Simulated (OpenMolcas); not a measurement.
# A workflow on C9H10N2 (DMABN)

We compute the energy (singlet C9H10N2, HF/ANO-S-MB), then the vertical excitations (singlet C9H10N2, CASSCF(4,4)/ANO-S-VDZ), then the excited states (singlet C9H10N2, CASPT2(4,4)/ANO-S-VDZ), then the energy (doublet [C9H10N2]+, CASPT2(3,4)/ANO-S-VDZ) of C9H10N2. 

The results are computed with OpenMolcas 26.06.

**1. The system as given**

The species is C9H10N2 (21 atoms), meant as a singlet with charge 0. As SMILES, `CN(C)c1ccc(C#N)cc1`. Geometry: relaxed at GFN2-xTB. This is one conformer, not always the lowest.

Some bond lengths: C1–N2 1.442 Å, N2–C3 1.442 Å, N2–C4 1.365 Å, C4–C5 1.407 Å, C5–C6 1.375 Å, C6–C7 1.397 Å, C7–C8 1.407 Å, C8–N9 1.148 Å, C7–C10 1.397 Å, C4–C11 1.406 Å, C10–C11 1.375 Å, C1–H12 1.092 Å, C1–H13 1.096 Å, C1–H14 1.088 Å, C3–H15 1.092 Å, C3–H16 1.088 Å. Some angles: C1–N2–C3 118.0°, C1–N2–C4 121.0°, C3–N2–C4 121.0°, N2–C4–C5 121.2°, N2–C4–C11 121.2°, C5–C4–C11 117.5°, C4–C5–C6 121.2°, C5–C6–C7 120.6°, C6–C7–C8 120.5°, C6–C7–C10 118.8°.

**2. The energy at HF/ANO-S-MB (run 1)**

The input, geom.xyz:

```xyz
21

C      1.160240    -2.332770    -0.312130
N      0.006600    -1.568550     0.093980
C     -1.140490    -2.287580     0.590170
C      0.002640    -0.206370     0.014420
C     -1.015210     0.556380     0.614950
C     -1.022910     1.928130     0.527940
C     -0.012290     2.603170    -0.160870
C     -0.022470     4.007550    -0.248330
N     -0.031240     5.154180    -0.311490
C      1.007590     1.858900    -0.758180
C      1.015240     0.486910    -0.672500
H      2.075990    -1.880410     0.073420
H      1.237130    -2.407430    -1.402840
H      1.087320    -3.338420     0.096400
H     -2.061160    -1.875400     0.172930
H     -1.072540    -3.329150     0.282670
H     -1.203180    -2.253080     1.684160
H     -1.801240     0.072720     1.171530
H     -1.812550     2.494490     1.000180
H      1.793080     2.370360    -1.295720
H      1.809440    -0.053630    -1.160690
```

The input, step1.input:

```
&GATEWAY
 COORD
 geom.xyz
 BASIS
 ANO-S-MB
 GROUP
 NoSym

&SEWARD

&SCF
 PRORBITALS
 0
```

Run with:

```bash
$ export MOLCAS_MEM=1860
$ pymolcas step1.input > step1.log
```

The log of the run:

```text
--- Start Module: gateway ---
[...]
--- Stop Module: gateway /rc=_RC_ALL_IS_WELL_ ---
--- Start Module: seward ---
[...]
      Basis functions           65
--- Stop Module: seward /rc=_RC_ALL_IS_WELL_ ---
[...]
--- Start Module: scf ---
[...]
       Convergence after  14 Iterations
[...]
::    Total SCF energy                               -454.5594666708
[...]
      Total spin, S                                     0.0000000000
[...]
      Total electronic charge=   78.000000
      Total            charge=   -0.000000
[...]
      Dipole Moment (debye):
      Origin of the operator (angstrom)=   -0.0043    0.8167   -0.0498
                   X=  3.8849E-02               Y= -6.7968E+00               Z=  4.1189E-01           Total=  6.8094E+00
      Quadrupole Moment (debye*angstrom):
[...]
--- Stop Module: scf /rc=_RC_ALL_IS_WELL_ ---
[...]
```

Wall time 8.1 s (1 thread of Arm Neoverse V2, shared host); peak memory 0.41 GiB.

**3. The excited states at CASSCF(4,4)/ANO-S-VDZ (RICD fitting, 3 states averaged) (run 2)**

geom.xyz is that of step 2.

The input, step2.inp:

```
&GATEWAY
 COORD
 geom.xyz
 BASIS
 ANO-S-MB
 GROUP
 NoSym

&SEWARD

&RASSCF
 FILEORB
 $CurrDir/step1.ScfOrb
 SPIN
 1
 NACTEL
 4 0 0
 INACTIVE
 37
 RAS2
 4
 CIROOT
 3 3 1
 ORBLISTING
 Nothing
>>> COPY $Project.RunFile RUNFIL1
>>> COPY $Project.RasOrb INPORB

&GATEWAY
 COORD
 geom.xyz
 BASIS
 ANO-S-VDZ
 GROUP
 NoSym
 RICD

&SEWARD
>>> COPY $Project.RunFile RUNFIL2

&EXPBAS

&RASSCF
 FILEORB
 $Project.ExpOrb
 SPIN
 1
 NACTEL
 4 0 0
 INACTIVE
 37
 RAS2
 4
 CIROOT
 3 3 1
 ORBLISTING
 Nothing
 ORBAPPEAR
 Compact
```

Run with:

```bash
$ export MOLCAS_MEM=1860
$ pymolcas step2.inp > step2.log
```

The log of the run:

```text
[...]
      Basis functions           65
[...]
      Number of active orbitals                  4
[...]
      Spin quantum number                      0.0
[...]
      Active orbitals                            4
[...]
      Number of CSFs                            20
[...]
      Number of root(s) required                 3
[...]
      Convergence after 44 iterations
[...]
      Natural orbitals and occupation numbers for root  1
      sym 1:   1.933632   1.943592   0.055204   0.067571
      Natural orbitals and occupation numbers for root  2
      sym 1:   1.585554   1.239268   0.412864   0.762314
      Natural orbitals and occupation numbers for root  3
      sym 1:   1.910900   1.297675   0.700336   0.091089
      ************************************************************************************************************************
      *                                                    Final results                                                     *
[...]
::    RASSCF root number  1 Total energy:   -454.59319511
::    RASSCF root number  2 Total energy:   -454.37242248
::    RASSCF root number  3 Total energy:   -454.31093433
[...]
      Basis functions          119
[...]
      Convergence after 30 iterations
[...]
      Natural orbitals and occupation numbers for root  1
      sym 1:   1.938397   1.957842   0.041172   0.062589
      Natural orbitals and occupation numbers for root  2
      sym 1:   1.607394   1.244247   0.373525   0.774834
      Natural orbitals and occupation numbers for root  3
      sym 1:   1.913538   1.115973   0.890412   0.080078
[...]
::    RASSCF root number  1 Total energy:   -455.38480951
::    RASSCF root number  2 Total energy:   -455.17326599
::    RASSCF root number  3 Total energy:   -455.13372311
[...]
      Total electronic charge=   78.000000
      Total            charge=   -0.000000
[...]
```

It took 27 s on 1 thread of Arm Neoverse V2, shared host; peak memory 0.41 GiB.

The roots found:

```csv
excited state,energy (eV)
1,5.756
2,6.832
```

Run 3 isn't shown in full; the table further down has it.

**4. The doublet cation: a single-point energy at CASPT2(3,4)/ANO-S-VDZ (RICD fitting, ipea shift 0.25 Eh, pt2 variant SS) (run 4)**

The input, step4.inp:

```
* C9H10N2 CASPT2

&gateway
 coord
 21
 angstrom
 C        1.160240      -2.332770      -0.312130
 N        0.006600      -1.568550       0.093980
 C       -1.140490      -2.287580       0.590170
 C        0.002640      -0.206370       0.014420
 C       -1.015210       0.556380       0.614950
 C       -1.022910       1.928130       0.527940
 C       -0.012290       2.603170      -0.160870
 C       -0.022470       4.007550      -0.248330
 N       -0.031240       5.154180      -0.311490
 C        1.007590       1.858900      -0.758180
 C        1.015240       0.486910      -0.672500
 H        2.075990      -1.880410       0.073420
 H        1.237130      -2.407430      -1.402840
 H        1.087320      -3.338420       0.096400
 H       -2.061160      -1.875400       0.172930
 H       -1.072540      -3.329150       0.282670
 H       -1.203180      -2.253080       1.684160
 H       -1.801240       0.072720       1.171530
 H       -1.812550       2.494490       1.000180
 H        1.793080       2.370360      -1.295720
 H        1.809440      -0.053630      -1.160690
 basis=ANO-S-VDZ
 group=NoSym
 ricd

&seward

&rasscf
 fileorb=$CurrDir/step2.RasOrb
 spin=2
 nactel=3 0 0
 inactive=37
 ras2=4
 orblisting=Nothing
 orbappear=Compact

&caspt2
 imaginary=0.2

&rassi
 nrofjobiphs=1 all
 iphnames
 JOBMIX
 ejob
```

Run with:

```bash
$ export MOLCAS_MEM=1860
$ pymolcas step4.inp > step4.log
```

The log of the run:

```text
--- Start Module: gateway ---
[...]
--- Stop Module: gateway /rc=_RC_ALL_IS_WELL_ ---
[...]
      Basis functions          119
[...]
      Number of active orbitals                  4
[...]
      Spin quantum number                      0.5
[...]
      Active orbitals                            4
[...]
      Number of CSFs                            20
[...]
      Number of root(s) required                 1
[...]
      Convergence after 31 iterations
[...]
      printout of CI-coefficients larger than  0.05 for root  1
      energy=    -455.114584
      conf/sym  1111     Coeff  Weight
             1  2u00  -0.98211 0.96454
             6  ud0u   0.05372 0.00289
            12  u0du   0.05146 0.00265
            15  0u20  -0.06210 0.00386
            18  0u02  -0.14526 0.02110
      Natural orbitals and occupation numbers for root  1
      sym 1:   1.936341   1.000396   0.012208   0.051055
      ************************************************************************************************************************
      *                                                    Final results                                                     *
[...]
::    RASSCF root number  1 Total energy:   -455.11458377
[...]
      Total electronic charge=   77.000000
      Total            charge=    1.000000
[...]
--- Start Module: caspt2 ---
[...]
      E2 (Variational):          -0.9173060053
      Total energy:            -456.0318897758
[...]
      Reference weight:           0.72093
[...]
::    CASPT2 Root  1     Total energy:   -456.03188978
[...]
--- Start Module: rassi ---
[...]
::    RASSI State    1     Total energy:    -456.03188977579697
[...]
  SPIN-FREE ENERGIES:
  (Shifted by EMIN (a.u.) =       -456.0318897758)
 SF State       Relative EMIN(au)   Rel lowest level(eV)    D:o, cm**(-1)
     1             0.0000000000        0.0000000000              0.0000
[...]
```

Run time: 17 s. Hardware: 1 thread of Arm Neoverse V2, shared host; peak memory 0.086 GiB.

**5. All runs side by side**

```
run                                                                                        level  integral approximation     task  partner  energy (Eh)  dipole moment (D) of the reference  wall time
  1                                                                                  HF/ANO-S-MB                    none   energy     base  -454.559467                                6.81      8.1 s
  2                                      CASSCF(4,4)/ANO-S-VDZ (RICD fitting, 3 states averaged)                    RICD  excited     base  -455.384810                                7.48       27 s
  3  CASPT2(4,4)/ANO-S-VDZ (RICD fitting, ipea shift 0.25 Eh, pt2 variant MS, 3 states averaged)                    RICD  excited     base  -456.298456                                7.48       16 s
  4                     CASPT2(3,4)/ANO-S-VDZ (RICD fitting, ipea shift 0.25 Eh, pt2 variant SS)                    RICD   energy   cation            –                                   –       17 s
```

**6. Results**

| quantity | value |
| --- | --- |
| run 3, CASPT2(4,4)/ANO-S-VDZ: energy of the lowest of 3 roots | -456.29846 Eh |
| run 3, CASPT2(4,4)/ANO-S-VDZ: dipole moment (CASSCF density) | 7.48 D |
| run 3, CASPT2(4,4)/ANO-S-VDZ: lowest excitation energy within this active space | 5.08 eV |

In run 1 the basis is minimal, so the values are rough. All runs together took 69 s, the longest 27 s. 1 of the 4 runs ended normally but are set aside, since settings or state are in doubt.
